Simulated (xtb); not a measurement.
**doublet ZnAl2HF+: GFN-FF**

Aim: the solvation energy at fixed shape (ALPB, toluene) of doublet ZnAl2HF+ at GFN-FF, from 2 runs. 

The results are computed with xtb 6.7.1.

3 further runs of the same task are left out: 3 set aside as unsound or not needed.

## 1. The structure to begin with

ZnAl2HF+ has 5 atoms, charge +1, and is taken as a doublet. SMILES of the parent species: `[F][Al]1[AlH][Zn]1`. The shape was relaxed beforehand at GFN2-xTB.

Bond lengths: F1–Al2 1.687 Å, Al2–Zn4 2.693 Å, Al3–Zn4 2.663 Å, Al3–H5 1.705 Å. Angles: F1–Al2–Zn4 165.3°, Al2–Zn4–Al3 61.7°, Zn4–Al3–H5 149.0°.

## 2. Energy and gradient at GFN-FF

detailed.inp reads:

```
$chrg 1
$spin 1
$end
```

coord reads:

```
$coord
     -1.797373319189     -4.403386903271      2.821846763680  f
     -1.733468450833     -1.926290435411      0.814900927544  al
      1.768454840304      1.615177264610     -0.634520899770  al
     -2.860865828702      1.670221207168     -2.605586505978  zn
      4.717361119426      2.905196913859     -0.474685974423  h
$end
```

On the command line:

```console
$ xtb coord --grad --cma --gff -I detailed.inp > out.txt
```

Output:

```text
* xtb version 6.7.1
[...]
         ::                     SUMMARY                     ::
         :::::::::::::::::::::::::::::::::::::::::::::::::::::
         :: total energy               1.174511803474 Eh    ::
         :: gradient norm              0.021889471251 Eh/a0 ::
         ::.................................................::
         :: bond energy               -0.187828916771 Eh    ::
         :: angle energy               0.000223640423 Eh    ::
         :: torsion energy             0.000001634044 Eh    ::
         :: repulsion energy           0.009641868285 Eh    ::
         :: electrostat energy         1.354278847721 Eh    ::
         :: dispersion energy         -0.001805316906 Eh    ::
         :: HB energy                  0.000000000000 Eh    ::
         :: XB energy                  0.000000000000 Eh    ::
         :: bonded atm energy          0.000000046678 Eh    ::
         :: external energy            0.000000000000 Eh    ::
         :: add. restraining           0.000000000000 Eh    ::
         :: total charge               1.000000000000 e     ::
[...]
molecular dipole:
                 x           y           z       tot (Debye)
 q only:        4.108      -0.465       0.001      10.508
           -------------------------------------------------
          | TOTAL ENERGY                1.174511803474 Eh   |
          | GRADIENT NORM               0.021889471251 Eh/α |
           -------------------------------------------------
########################################################################
[WARNING] Runtime exception occurred
-1- gfnff_setup: Could not read topology file.
########################################################################
[...]
```

Standard error:

```text
normal termination of xtb
```

Run time: 0.014 s. Hardware: 1 thread of Arm Neoverse V1, shared host.

## 3. Energy and gradient at GFN-FF (ALPB toluene)

xtb.inp reads:

```
$chrg 1
$spin 1
$end
```

struc.tmol reads:

```
$coord
     -1.797373319189     -4.403386903271      2.821846763680  f
     -1.733468450833     -1.926290435411      0.814900927544  al
      1.768454840304      1.615177264610     -0.634520899770  al
     -2.860865828702      1.670221207168     -2.605586505978  zn
      4.717361119426      2.905196913859     -0.474685974423  h
$end
```

On the command line:

```console
$ xtb struc.tmol --cma --alpb toluene -I xtb.inp --grad --gff > out.txt
```

Output:

```text
* xtb version 6.7.1
[...]
      * Solvation model:               ALPB
        Solvent                        toluene
[...]
        Solvent mass                       9.2140E+01 g/mol
[...]
         ::                     SUMMARY                     ::
         :::::::::::::::::::::::::::::::::::::::::::::::::::::
         :: total energy               1.114130894323 Eh    ::
         :: total w/o Gsolv            1.174980274847 Eh    ::
         :: w/o Gsasa/hb/shift         1.124397146017 Eh    ::
         :: gradient norm              0.020744648497 Eh/a0 ::
         ::.................................................::
         :: bond energy               -0.187828916771 Eh    ::
         :: angle energy               0.000223640423 Eh    ::
         :: torsion energy             0.000001634044 Eh    ::
         :: repulsion energy           0.009641868285 Eh    ::
         :: electrostat energy         1.354747319094 Eh    ::
         :: dispersion energy         -0.001805316906 Eh    ::
         :: HB energy                  0.000000000000 Eh    ::
         :: XB energy                  0.000000000000 Eh    ::
         :: bonded atm energy          0.000000046678 Eh    ::
         :: external energy            0.000000000000 Eh    ::
[...]
molecular dipole:
                 x           y           z       tot (Debye)
 q only:        3.940      -0.677       0.001      10.162
           -------------------------------------------------
          | TOTAL ENERGY                1.114130894323 Eh   |
          | GRADIENT NORM               0.020744648497 Eh/α |
           -------------------------------------------------
########################################################################
[WARNING] Runtime exception occurred
-1- gfnff_setup: Could not read topology file.
########################################################################
[...]
```

Standard error:

```text
normal termination of xtb
```

It took 0.014 s on 1 thread of Arm Neoverse V1, shared host.

## 4. Results

Level: GFN-FF.

| quantity | value |
| --- | --- |
| gas phase: steric energy (arbitrary zero) | 1.17451 Eh |
| gas phase: dispersion energy | -4.74 kJ/mol |
| gas phase: largest force on an atom | 0.699 eV/Å |
| ALPB, toluene: steric energy (arbitrary zero) | 1.11413 Eh |
| ALPB, toluene: dispersion energy | -4.74 kJ/mol |
| ALPB, toluene: solvent term in the energy | -159.8 kJ/mol |
| ALPB, toluene: largest force on an atom | 0.649 eV/Å |
| energy change from gas to solvent at fixed shape | -1.643 eV |

The solvent model (ALPB, toluene) lowers the energy by 1.64 eV (−159 kJ/mol) at the same shape.
